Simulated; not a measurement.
A first try at a ladder of methods at one geometry of C₂H₇FOSi, SMILES FCCO[SiH3], using the program through its Python package.

Contents of `c2h7fosi.xyz`:
```text
12

F    -0.82770    2.20180    0.90180
C    -0.70640    1.02150    1.46610
C    -0.59140   -0.02480    0.36060
O     0.83050    0.05470   -0.18050
Si    1.11040   -0.89640   -1.52480
H     0.18490    1.09430    2.10170
H    -1.55950    0.83080    2.08430
H    -1.27410    0.17280   -0.40810
H    -0.70650   -1.00360    0.85400
H     2.52390   -0.68330   -1.88040
H     0.87320   -2.31310   -1.13870
H     0.21970   -0.50990   -2.60190
```

The script, `run_methods.py`:
```python
# -*- coding: utf-8 -*-
"""C2H7FOSi at several levels of theory."""

from pathlib import Path

import dft as az
import numpy as np

c2h7fosi = az.Crystal.molecule_from_extxyz("c2h7fosi.xyz")

job = (
    c2h7fosi.calculation()
    .basis(gaussian="cc-pVDZ")
    .occupations("fermi_dirac", width=0.1)
)

print("functional    E (Ha)        dipole (D)   HOMO (eV)  LUMO (eV)")
for name in ["pbe", "blyp", "hf", "cam_b3lyp", "r2scan0", "lc_wpbe"]:
    report = job.functional(name).forces().orbitals().run(threads=1, runs_dir="runs").report
    lines = Path(report["orbitals_path"]).read_text().splitlines()
    field_of = lambda key: [line.split("=")[1].strip() for line in lines if line.startswith(key)]
    orbitals = [(27.211386 * float(e), s, float(n)) for e, s, n in zip(field_of("Ene="), field_of("Spin="), field_of("Occup="))]
    homo = max(e for e, _, n in orbitals if n > 0.5)
    lumo = min(e for e, _, n in orbitals if n < 0.5)
    dipole = 4.803205 * np.linalg.norm(report["charge_distribution"]["dipole_moment_e_ang"])
    print(f"{name:10s} {report['free_energy_ev'] / 27.211386246:14.6f} {dipole:9.3f} {homo:11.3f} {lumo:10.3f}")
```

```console
$ python run_methods.py
functional    E (Ha)        dipole (D)   HOMO (eV)  LUMO (eV)
Traceback (most recent call last):
  File "run_methods.py", line 19, in <module>
    report = job.functional(name).forces().orbitals().run(threads=1, runs_dir="runs").report
             ~~~~~~~~~~~~~~~~~~~~~~~~~~~~~~~~~~~~~~~~~~~~^^^^^^^^^^^^^^^^^^^^^^^^^^^^
  ...
dft.RefusalError: invalid value for `basis.gaussian`: such a run doesn't read scf.occupations; remove what it names
$ echo $?
1
```
(Library frames cut from the traceback.)

Find the fault and give the corrected script.

The fault: in this program a Gaussian-basis run takes no smearing. The change:

```diff
--- before
+++ after
@@ -10,7 +10,3 @@
 
-job = (
-    c2h7fosi.calculation()
-    .basis(gaussian="cc-pVDZ")
-    .occupations("fermi_dirac", width=0.1)
-)
+job = c2h7fosi.calculation().basis(gaussian="cc-pVDZ")
```

After the fix:

Running `python run_methods.py` prints:
```text
functional    E (Ha)        dipole (D)   HOMO (eV)  LUMO (eV)
pbe           -544.528768     1.814      -6.379     -0.265
blyp          -544.887870     1.807      -6.249     -0.092
hf            -543.052170     2.448     -12.043      4.037
cam_b3lyp     -544.883799     2.046      -9.427      1.747
r2scan0       -544.788764     2.107      -8.302      0.880
lc_wpbe       -544.737551     2.082     -10.796      2.967
```

Total energies depend on the basis set; only differences at equal settings carry meaning. The geometry is a force-field or estimated start, not a minimum of this method, and the basis set is short of its limit. A lower total doesn't mark the better method: functionals have no common bound, and MP2 and coupled cluster aren't variational. Levels such as HOMO and LUMO are orbital energies: with these approximate functionals they aren't the ionisation energy and electron affinity, and their gap isn't the fundamental gap. For Al to Cl the sets with a tight d function, cc-pV(X+d)Z, are usual. The whole script took 38 s on 1 thread of AMD EPYC 7R13 Processor (Zen 3) (shared host), peak memory 0.32 GiB.

(A comment or docstring line of the script was reworded after the run, the code is as it ran; lines on the test bed's own set-up are left out of the output.)
